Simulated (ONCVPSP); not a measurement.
# Pseudopotential generation for Si: ONCV, PBEsol

Task: generate the file, and judge it by its errors in other configurations, its logarithmic derivatives, its ghosts and its cutoff.

The numbers are computed with ONCVPSP 4.0.1.1 (patched build) (PBEsol, scalar-relativistic, spin-unpolarised reference atom).

### 1 Settings

The settings as typed:

```
element                 : silicon (Si, Z = 14)
type                    : optimised norm-conserving Vanderbilt (ONCV)
frozen core             : [He]
valence charge          : 12
reference configuration : 2s2 2p6 3s2 3p2
partial waves           : 2s+3s: rc 0.90 bohr, ncon 5, nbas 10, qcut 16.6 1/bohr, 2 projectors; 2p+3p: rc 0.90 bohr, ncon 4, nbas 9, qcut 14.6 1/bohr, 2 projectors; d scattering state at 0.04 Ha: rc 1.00 bohr, ncon 4, nbas 7, qcut 9 1/bohr, 1 projector
local potential         : polynomial inside 0.85 bohr (lpopt 5, dvloc0 1 Ha)
core correction         : Teter function, fcfact 2.25, rcfact 1.25
```

### 2 Generation

Si.dat

```
# ATOM AND REFERENCE CONFIGURATION
# atsym  z   nc   nv     iexc    psfile
  Si 14.00    1    4  -116133      upf
#
#   n    l    f
    1    0    2.00
    2    0    2.00
    2    1    6.00
    3    0    2.00
    3    1    2.00
#
# PSEUDOPOTENTIAL AND OPTIMIZATION
# lmax
    2
#
#   l,   rc,      ep,       ncon, nbas, qcut
    0    0.90    0.00    5   10   16.60
    1    0.90    0.00    4    9   14.60
    2    1.00    0.04    4    7    9.00
#
# LOCAL POTENTIAL
# lloc, lpopt,  rc(5),   dvloc0
    4    5    0.85    1.00
#
# VANDERBILT-KLEINMAN-BYLANDER PROJECTORs
# l, nproj, debl
    0    2    2.20
    1    2    3.10
    2    1    3.50
#
# MODEL CORE CHARGE
# icmod, fcfact, rcfact
    3    2.25    1.25
#
# LOG DERIVATIVE ANALYSIS
# epsh1, epsh2, depsh
   -7.00    5.00    0.04
#
# OUTPUT GRID
# rlmax, drl
    6.00    0.01
#
# TEST CONFIGURATIONS
# ncnf
    4
# nvcnf
#   n    l    f
    4
    2    0    2.00
    2    1    6.00
    3    0    2.00
    3    1    1.00
#
    4
    2    0    2.00
    2    1    6.00
    3    0    2.00
    3    1    0.00
#
    4
    2    0    2.00
    2    1    6.00
    3    0    1.00
    3    1    0.00
#
    4
    2    0    2.00
    2    1    5.00
    3    0    2.00
    3    1    2.00
#
```

On the command line:

```sh
$ oncvpsp.x < Si.dat > Si.out
```

The output, Si.out (without the consistency checks and plot data):

```text
ONCVPSP  (Optimized Norm-Conservinng Vanderbilt PSeudopotential)
scalar-relativistic version 4.0.1.1, modified

#   n    l    f        energy (Ha)
    1    0    2.00    -6.5499530E+01
    2    0    2.00    -5.1128559E+00
    2    1    6.00    -3.5067963E+00
    3    0    2.00    -3.9574212E-01
    3    1    2.00    -1.4909905E-01

Reference configufation results
  iterations    28
  all-electron total energy (Ha)   -2.89298588D+02

Begin loop to  construct optimized pseudo wave functions
and semi-local pseudopoentials for all angular momenta

Calculating optimized projector #   1

 for l=   0

    Fraction of norm inside rc  0.903944
    Optimizing pswf for qcut=  16.58 a_B^-1,  ecut= 137.43 Ha
    Residual kinetic energy error=  1.42D-07 Ha

    Energy error per electron        Cutoff
         Ha          eV             Ha
         0.01000     0.27211       56.89
         0.00100     0.02721       82.02
         0.00010     0.00272      100.62
         0.00001     0.00027      115.10

Calculating optimized projector #   2

 for l=   0

    Fraction of norm inside rc  0.039000
    Optimizing pswf for qcut=  16.58 a_B^-1,  ecut= 137.43 Ha
    Residual kinetic energy error=  3.38D-08 Ha

    Energy error per electron        Cutoff
         Ha          eV             Ha
         0.01000     0.27211       17.90
         0.00100     0.02721       63.97
         0.00010     0.00272       89.83
         0.00001     0.00027      108.58

Calculating optimized projector #   1

 for l=   1

    Fraction of norm inside rc  0.900036
    Optimizing pswf for qcut=  14.59 a_B^-1,  ecut= 106.40 Ha
    Residual kinetic energy error=  3.06D-05 Ha

    Energy error per electron        Cutoff
         Ha          eV             Ha
         0.01000     0.27211       75.51
         0.00100     0.02721       89.13
         0.00010     0.00272      100.20
         0.00001     0.00027      221.72

Calculating optimized projector #   2

 for l=   1

    Fraction of norm inside rc  0.024360
    Optimizing pswf for qcut=  14.59 a_B^-1,  ecut= 106.40 Ha
    Residual kinetic energy error=  7.88D-06 Ha

    Energy error per electron        Cutoff
         Ha          eV             Ha
         0.01000     0.27211       57.68
         0.00100     0.02721       77.80
         0.00010     0.00272       92.43
         0.00001     0.00027      104.99

   Wellstate for l =  2  n =  3
     eigenvalue =   0.0400
     asymptotic potential =   0.5400
     half-point radius = 35.4541

Calculating optimized projector #   1

 for l=   2

    Fraction of norm inside rc  0.000418
    Optimizing pswf for qcut=   8.99 a_B^-1,  ecut=  40.44 Ha
    Residual kinetic energy error=  1.94D-06 Ha

    Energy error per electron        Cutoff
         Ha          eV             Ha
         0.01000     0.27211        0.70
         0.00100     0.02721        4.49
         0.00010     0.00272       16.05
         0.00001     0.00027       30.38

Construct Vanderbilt / Kleinmman-Bylander projectors

B matrix Hermiticity error, ll=   0
   1   2    5.0826E-04

  Orthonormal projector coefficients  1.1753E+01 -1.3234E+00

B matrix Hermiticity error, ll=   1
   1   2    2.5397E-04

  Orthonormal projector coefficients -1.6941E+01 -4.8028E+00

Model core correction analysis
  based on d2Exc/dn_idn_j

d2excae - all-electron derivatives

   -8.280861D-02   -7.544122D-02   -4.800595D-03   -2.404079D-03
   -7.544237D-02   -8.228407D-02   -5.227017D-03   -3.240764D-03
   -4.800479D-03   -5.226923D-03   -3.665995D-02   -2.823324D-02
   -2.404175D-03   -3.240918D-03   -2.823480D-02   -2.737743D-02

d2excps - pseudofunction derivatives with no core correction

   -8.276207D-02   -7.965980D-02   -5.065904D-03   -2.794760D-03
   -7.966047D-02   -8.222480D-02   -5.375650D-03   -3.201792D-03
   -5.065989D-03   -5.375564D-03   -3.668911D-02   -2.825381D-02
   -2.794904D-03   -3.201961D-03   -2.825537D-02   -2.737572D-02

rms 2nd derivative error    1.501865E-03

rmatch, rhocmatch    0.1944  103.0585

Teter function model core charge with specified parameters

d2excps - pseudofunction derivatives with core correction

   -7.883852D-02   -7.905078D-02   -4.727875D-03   -2.758176D-03
   -7.905061D-02   -8.178158D-02   -5.326121D-03   -3.178904D-03
   -4.727703D-03   -5.326039D-03   -3.665994D-02   -2.825079D-02
   -2.758274D-03   -3.179080D-03   -2.825235D-02   -2.737451D-02

rms 2nd derivative error    1.626956E-03

Pseudoatom total energy  -99.970547

Diagnostic tests using Vanderbilt-Kleinman-Bylander pseudopotentials
  1 or more projectors used as specified by nproj input data

   l    rcore       rmatch      e in        delta e   norm test  slope test

   0   0.9045223   0.9319856  -5.1128559  -0.0000003   1.0001960   1.0001949
   0   0.9045223   0.9319856  -0.3957421   0.0000152   1.0000716   1.0000637

   1   0.9045223   0.9319856  -3.5067963  -0.0000206   1.0001737   1.0001962
   1   0.9045223   0.9319856  -0.1490990   0.0000125   1.0000983   1.0000916

   2   1.0013478   1.0317509   0.0400000   0.0000523   1.0000033   1.0000033

 Testing for bound ghosts
   n   l    E NL Schr. Eq   E Basis Diag.   E Cutoff

   1   0       -5.112856       -5.112808    547.90
   2   0       -0.395727       -0.008518    547.90

   2   1       -3.506817       -3.506612    483.75
   3   1       -0.149087        0.405239    483.75

 Testing for highly-localized positive-energy ghosts
       l    <radius>/rc     E Basis Diag.   E Cutoff

Test configuration 0

   n   l     f        eae           eps        diff
   1   0  2.0000  -65.49952994
   2   0  2.0000   -5.11285586   -5.11285618   -3.26D-07
   2   1  6.0000   -3.50679635   -3.50681695   -2.06D-05
   3   0  2.0000   -0.39574212   -0.39572694    1.52D-05
   3   1  2.0000   -0.14909905   -0.14908660    1.25D-05

    Total energies and differences
      AE_ref= -2.89298588D+02  AE_tst= -2.89298588D+02  dif=  0.00D+00
      PS_ref= -9.99705470D+01  PS_tst= -9.99705470D+01  dif=  9.95D-14
      PSP excitation error= -9.95D-14

Test configuration 1

   n   l     f        eae           eps        diff
   1   0  2.0000  -65.85509005
   2   0  2.0000   -5.46168358   -5.46153653    1.47D-04
   2   1  6.0000   -3.85617563   -3.85548652    6.89D-04
   3   0  2.0000   -0.69776342   -0.69774005    2.34D-05
   3   1  1.0000   -0.42727566   -0.42722724    4.84D-05

    Total energies and differences
      AE_ref= -2.89298588D+02  AE_tst= -2.89015148D+02  dif=  2.83D-01
      PS_ref= -9.99705470D+01  PS_tst= -9.96871193D+01  dif=  2.83D-01
      PSP excitation error=  1.28D-05

Test configuration 2

   n   l     f        eae           eps        diff
   1   0  2.0000  -66.30401442
   2   0  2.0000   -5.89530211   -5.89496000    3.42D-04
   2   1  6.0000   -4.29091652   -4.28885119    2.07D-03
   3   0  2.0000   -1.04697095   -1.04691259    5.84D-05

    Total energies and differences
      AE_ref= -2.89298588D+02  AE_tst= -2.88428498D+02  dif=  8.70D-01
      PS_ref= -9.99705470D+01  PS_tst= -9.91005389D+01  dif=  8.70D-01
      PSP excitation error=  8.26D-05

Test configuration 3

   n   l     f        eae           eps        diff
   1   0  2.0000  -66.88270714
   2   0  2.0000   -6.44913824   -6.44999845   -8.60D-04
   2   1  6.0000   -4.84567748   -4.84355272    2.12D-03
   3   0  1.0000   -1.44638062   -1.44641367   -3.31D-05

    Total energies and differences
      AE_ref= -2.89298588D+02  AE_tst= -2.87182718D+02  dif=  2.12D+00
      PS_ref= -9.99705470D+01  PS_tst= -9.78547391D+01  dif=  2.12D+00
      PSP excitation error=  6.25D-05

Test configuration 4

   n   l     f        eae           eps        diff
   1   0  2.0000  -66.95124269
   2   0  2.0000   -6.16358405   -6.16055679    3.03D-03
   2   1  5.0000   -4.59874780   -4.56433454    3.44D-02
   3   0  2.0000   -0.81705038   -0.81751614   -4.66D-04
   3   1  2.0000   -0.51518425   -0.51394640    1.24D-03

    Total energies and differences
      AE_ref= -2.89298588D+02  AE_tst= -2.85260146D+02  dif=  4.04D+00
      PS_ref= -9.99705470D+01  PS_tst= -9.59472864D+01  dif=  4.02D+00
      PSP excitation error=  1.52D-02
```

Run time: 4.9 s. Hardware: 1 thread of Neoverse-V1, shared host.

Partial waves on a coarse radial grid (AE all-electron, PS pseudo):

| r (bohr) | 2s AE | 2s PS | 2p AE | 2p PS |
| --- | --- | --- | --- | --- |
| 0.050 | -0.6298 | 0.1969 | 0.1548 | 0.0534 |
| 0.100 | -0.4524 | 0.3932 | 0.4458 | 0.2043 |
| 0.150 | -0.0219 | 0.5865 | 0.7349 | 0.4271 |
| 0.200 | 0.4263 | 0.7723 | 0.9708 | 0.6857 |
| 0.250 | 0.8006 | 0.9433 | 1.1407 | 0.9415 |
| 0.300 | 1.0737 | 1.0908 | 1.2464 | 1.1595 |
| 0.350 | 1.2510 | 1.2069 | 1.2989 | 1.3166 |
| 0.400 | 1.3458 | 1.2850 | 1.3083 | 1.4006 |
| 0.450 | 1.3772 | 1.3235 | 1.2863 | 1.4159 |
| 0.500 | 1.3607 | 1.3229 | 1.2411 | 1.3738 |
| 0.550 | 1.3111 | 1.2889 | 1.1807 | 1.2932 |
| 0.600 | 1.2397 | 1.2288 | 1.1106 | 1.1919 |
| 0.650 | 1.1548 | 1.1505 | 1.0351 | 1.0849 |
| 0.700 | 1.0631 | 1.0618 | 0.9576 | 0.9824 |
| 0.750 | 0.9694 | 0.9691 | 0.8803 | 0.8896 |
| 0.800 | 0.8771 | 0.8769 | 0.8050 | 0.8071 |
| 0.850 | 0.7883 | 0.7881 | 0.7329 | 0.7330 |
| 0.900 | 0.7046 | 0.7044 | 0.6647 | 0.6646 |
| 0.950 | 0.6267 | 0.6266 | 0.6009 | 0.6008 |
| 1.000 | 0.5553 | 0.5552 | 0.5416 | 0.5415 |
| 1.050 | 0.4903 | 0.4902 | 0.4870 | 0.4869 |
| 1.100 | 0.4315 | 0.4315 | 0.4370 | 0.4369 |
| 1.150 | 0.3788 | 0.3788 | 0.3914 | 0.3913 |
| 1.200 | 0.3319 | 0.3318 | 0.3500 | 0.3499 |
| 1.250 | 0.2902 | 0.2901 | 0.3126 | 0.3125 |
| 1.300 | 0.2533 | 0.2533 | 0.2789 | 0.2788 |

Densities times 4π (e/bohr³); a dash where the program caps the true core:

| r (bohr) | pseudo valence | true core | model core |
| --- | --- | --- | --- |
| 0.050 | 40.65 | – | 202.7 |
| 0.150 | 82.64 | 340.9 | 66.31 |
| 0.250 | 117.3 | 23.79 | 5.04 |
| 0.350 | 111.5 | 1.77 | 0.006501 |
| 0.450 | 78.23 | 0.1367 | 0.001168 |
| 0.550 | 44.71 | 0.011 | 0.000174 |
| 0.650 | 23.07 | 0.0008944 | 2.196e-05 |
| 0.750 | 11.8 | 7.471e-05 | 0 |
| 0.850 | 6.31 | 6.236e-06 | 0 |
| 0.950 | 3.565 | 5.801e-07 | 0 |
| 1.050 | 2.177 | 5.36e-08 | 0 |
| 1.150 | 1.478 | 0 | 0 |
| 1.250 | 1.123 | 0 | 0 |

### 3 The configuration tests of the same run

Excitation and ionisation energies from 2s2 2p6 3s2 3p2, with the error of the potential.

| valence configuration | charge | ΔE all-electron (eV) | error AE − PS (meV) |
| --- | --- | --- | --- |
| 2s2 2p6 3s2 3p1 | +1 | 7.713 | +0.3 |
| 2s2 2p6 3s2 3p0 | +2 | 23.676 | +2.2 |
| 2s2 2p6 3s1 3p0 | +3 | 57.576 | +1.7 |
| 2s2 2p5 3s2 3p2 | +1 | 109.892 | +414 |

### 4 Does it scatter like the atom?

Taken from the files of the generation run. The phase is arctan(r·R′/R) of the radial function R, unwrapped, with energies in Ha. A pole is an energy at which the radial function vanishes at the test radius. The pseudo phase is shifted by a multiple of π to meet the all-electron one at the reference energy. Levels narrower than the energy grid can be missing from the poles. The last column is the largest difference on the grid between −0.5 and +0.5 Ha.

```tsv
channel	radius (bohr)	reference (Ha)	poles AE	poles PS	window around the reference with phases within 0.05 rad (Ha)	largest difference near zero (rad)
s	0.92	-0.40	-3.59	-3.59	the whole range	0.000
p	0.92	-0.15	-2.29	-2.29	the whole range	0.000
d	1.01	0.04	none	none	the whole range	0.000
```

Phases (rad) along the scan:

| E (Ha) | s AE | s PS | d AE | d PS |
| --- | --- | --- | --- | --- |
| -6.96 | 0.090 | 0.090 | 1.238 | 1.238 |
| -6.32 | -0.532 | -0.532 | 1.219 | 1.219 |
| -5.68 | -1.014 | -1.014 | 1.197 | 1.197 |
| -5.04 | -1.285 | -1.285 | 1.171 | 1.171 |
| -4.40 | -1.444 | -1.444 | 1.140 | 1.141 |
| -3.76 | -1.548 | -1.548 | 1.103 | 1.103 |
| -3.12 | -1.625 | -1.625 | 1.056 | 1.056 |
| -2.48 | -1.688 | -1.688 | 0.996 | 0.996 |
| -1.84 | -1.744 | -1.744 | 0.917 | 0.917 |
| -1.20 | -1.797 | -1.797 | 0.809 | 0.809 |
| -0.56 | -1.851 | -1.851 | 0.657 | 0.657 |
| 0.08 | -1.910 | -1.910 | 0.440 | 0.440 |
| 0.72 | -1.977 | -1.977 | 0.137 | 0.138 |
| 1.36 | -2.057 | -2.057 | -0.229 | -0.227 |
| 2.00 | -2.159 | -2.159 | -0.578 | -0.576 |
| 2.64 | -2.293 | -2.293 | -0.850 | -0.846 |
| 3.28 | -2.476 | -2.476 | -1.042 | -1.037 |
| 3.92 | -2.724 | -2.724 | -1.177 | -1.172 |
| 4.56 | -3.039 | -3.039 | -1.276 | -1.270 |

### 5 Convergence and ghost test

Read off the output, the cutoffs (Ha) at which the residual kinetic energy of the hardest occupied pseudo-wave falls to 1 and 0.1 mHa per electron: 89 Ha and 101 Ha.

The program's own ghost test: no bound ghost flagged; no localised positive-energy state flagged.

Cutoff (Ha) at which the first wave of each channel reaches a given error (Ha per electron):

| error | s | p | d |
| --- | --- | --- | --- |
| 1.0e-02 | 56.9 | 75.5 | 0.7 |
| 3.2e-03 | 70.6 | 82.8 | 1.9 |
| 1.0e-03 | 82.0 | 89.1 | 4.5 |
| 3.2e-04 | 91.5 | 94.4 | 9.3 |
| 1.0e-04 | 100.6 | 100.2 | 16.1 |
| 3.2e-05 | 108.3 | 107.5 | 23.3 |
| 1.0e-05 | 115.1 | 221.7 | 30.4 |

### 6 Results

| quantity | value |
| --- | --- |
| cutoffs for 1 and 0.1 mHa per electron, occupied waves | 89 Ha and 101 Ha |
| bound ghosts | none found |
| GHOST(+) flags | none at low energy |
| largest test error (AE − PS) | +414 meV, for 2s2 2p5 3s2 3p2 |
| largest phase difference near zero energy, channels read | 0.000 rad |
| rms error of d²Exc/dn², without and with the model core | 1.50 and 1.63 mHa |

That test lies far up in energy; among those under 40 eV, nearer to bonding, the largest error is 2.2 meV. The potential is very hard: the looser tolerance needs 89 Ha. It is free of bound ghosts as far as tested. Near zero energy the phases of the channels with partial waves agree within 0.001 rad. All of this concerns the isolated atom, not yet a solid.
